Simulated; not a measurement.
# CH4BFSe (SMILES CB(F)[SeH]): r2SCAN/6-31G(d) (spherical functions)

What is the vertical singlet–triplet gap of CH4BFSe at r2SCAN/6-31G* (spherical functions)? 

The results are computed with an electronic-structure code.

96 further runs of the same task are left out: 96 set aside as unsound or not needed. Runs told in other sessions of the task aren't counted.

### Step 1. The molecule

The species is CH4BFSe (8 atoms), meant as a singlet with charge 0. As SMILES, `CB(F)[SeH]`. The coordinates come from a PBE0-D4/def2-TZVP relaxation. This is one conformer, not always the lowest.

Bond lengths: C1–B2 1.557 Å, B2–F3 1.330 Å, B2–Se4 1.950 Å, C1–H5 1.096 Å, C1–H6 1.089 Å, C1–H7 1.095 Å, Se4–H8 1.466 Å. Angles: C1–B2–F3 119.3°, C1–B2–Se4 126.3°, F3–B2–Se4 114.5°, B2–C1–H5 109.2°, B2–C1–H6 114.6°, B2–C1–H7 109.4°, B2–Se4–H8 94.6°, H5–C1–H6 108.5°, H5–C1–H7 106.2°, H6–C1–H7 108.6°.

### Step 2. A single-point energy at r2SCAN/6-31G(d) (spherical functions)

Input file input.yaml:

```yaml
crystal:
  periodic: [false, false, false]
  atoms:
    - {symbol: C, position_ang: [0.031600, 0.924800, -0.033200]}
    - {symbol: B, position_ang: [0.433300, -0.535500, -0.395600]}
    - {symbol: F, position_ang: [1.392300, -0.742200, -1.294100]}
    - {symbol: Se, position_ang: [-0.342700, -2.163400, 0.345700]}
    - {symbol: H, position_ang: [-0.308800, 1.440600, -0.937900]}
    - {symbol: H, position_ang: [-0.746600, 1.005800, 0.724100]}
    - {symbol: H, position_ang: [0.915800, 1.469900, 0.314200]}
    - {symbol: H, position_ang: [-1.283000, -1.457200, 1.221200]}
basis:
  gaussian: {orbitals: 6-31G_st_-spherical.json}
hamiltonian: {xc: {name: r2SCAN}}
accuracy: high
output: {orbitals: {seedname: orbitals}}
```

The basis set 6-31G* is read from a file made from the Basis Set Exchange's data (not shown).

Started as:

```sh
$ dft run input.yaml --threads 1 --pin off --max-ram 2610MiB --events-out events.jsonl --progress --plain --runs-dir runs
```

Output:

```text
Warning: RAYON_NUM_THREADS=1 ignored (pool sized by the plan → 1); use --threads N
Functional definition: r2SCAN
  name "r2SCAN"
  parameter k0 = 0.174
  parameter k1 = 0.065
  parameter a1 = 4.9479
  exchange = r2scan_x(k0 = k0, k1 = k1, a1 = a1)
  correlation = r2scan_c
1805 factors; integrals over basis functions are off by at most 1.3e-8 eV
mean field evaluation 1: about -69831.8945 eV, gradient 4.5e1 eV
mean field evaluation 2: about -69829.1499 eV, gradient 5.5e1 eV
mean field evaluation 4: about -69836.3583 eV, gradient 2.6e0 eV
mean field evaluation 8: about -69836.3694 eV, gradient 2.3e-1 eV
mean field evaluation 16: about -69836.3695 eV, gradient 2.4e-5 eV
mean field -69836.36950536 eV, -2566.4392425306 hartree, gradient 4.2e-8 eV, S^2 0.000000; 0 other end points of the search recorded, 0 dependent functions left out
reference -69836.36950590 eV, -2566.4392425505 hartree; 29, 29 occupied and 53, 53 virtual orbitals, 1805 factors
Total energy: -69836.36950590 eV, -2566.4392425505 hartree
```

Wall time 14 s (1 thread of Arm Neoverse V2, shared host); peak memory 0.25 GiB.

### Step 3. The triplet, same level

Input file molecule.yaml:

```yaml
crystal:
  periodic: [false, false, false]
  atoms:
    - {symbol: C, position_ang: [0.031600, 0.924800, -0.033200]}
    - {symbol: B, position_ang: [0.433300, -0.535500, -0.395600]}
    - {symbol: F, position_ang: [1.392300, -0.742200, -1.294100]}
    - {symbol: Se, position_ang: [-0.342700, -2.163400, 0.345700]}
    - {symbol: H, position_ang: [-0.308800, 1.440600, -0.937900]}
    - {symbol: H, position_ang: [-0.746600, 1.005800, 0.724100]}
    - {symbol: H, position_ang: [0.915800, 1.469900, 0.314200]}
    - {symbol: H, position_ang: [-1.283000, -1.457200, 1.221200]}
basis:
  gaussian:
    orbitals: 6-31G_st_-spherical.json
magnetization:
  spin_polarized: true
  initial_magnetization: 2
hamiltonian:
  xc: r2scan
accuracy: high
output: {orbitals: {seedname: orbitals}}
```

The basis set 6-31G* is read from a file made from the Basis Set Exchange's data (not shown).

Started as:

```sh
$ dft run molecule.yaml --threads 1 --pin off --max-ram 2610MiB --events-out events.jsonl --progress --plain --runs-dir runs
```

Output, cut to the lines that bear on the results:

```text
Warning: RAYON_NUM_THREADS=1 ignored (pool sized by the plan → 1); use --threads N
[... 7 set-up lines as earlier in the session ...]
1805 factors; integrals over basis functions are off by at most 1.3e-8 eV
mean field evaluation 1: about -69824.0461 eV, gradient 3.7e1 eV
mean field evaluation 2: about -69793.4665 eV, gradient 7.4e1 eV
mean field evaluation 4: about -69829.4307 eV, gradient 1.3e1 eV
mean field evaluation 8: about -69830.5744 eV, gradient 5.3e0 eV
mean field evaluation 16: about -69830.8821 eV, gradient 1.0e-1 eV
mean field evaluation 32: about -69830.8822 eV, gradient 1.6e-6 eV
mean field evaluation 64: about -69830.4959 eV, gradient 1.8e0 eV
mean field -69830.88219398 eV, -2566.2375875569 hartree, gradient 8.6e-8 eV, S^2 2.008091; 8 other end points of the search recorded, 0 dependent functions left out
reference -69830.88219569 eV, -2566.2375876194 hartree; 30, 28 occupied and 52, 54 virtual orbitals, 1805 factors
Total energy: -69830.88219569 eV, -2566.2375876194 hartree
```

Wall time 57 s (1 thread of Arm Neoverse V2, shared host); peak memory 0.41 GiB.

### Step 4. Outcome

At r2SCAN/6-31G* (spherical functions):

| quantity | value |
| --- | --- |
| singlet: total energy | -2566.43924 Eh |
| singlet: HOMO energy | -6.47 eV |
| singlet: LUMO energy | -0.64 eV |
| singlet: HOMO–LUMO gap | 5.83 eV |
| triplet: total energy | -2566.23759 Eh |
| triplet: HOMO energy (highest over α and β) | -1.41 eV |
| triplet: ⟨S²⟩ | 2.008 |
| vertical energy of the triplet above the singlet | 5.487 eV |

**Reading.** At this shape the triplet lies 5.49 eV (127 kcal/mol) above the singlet.
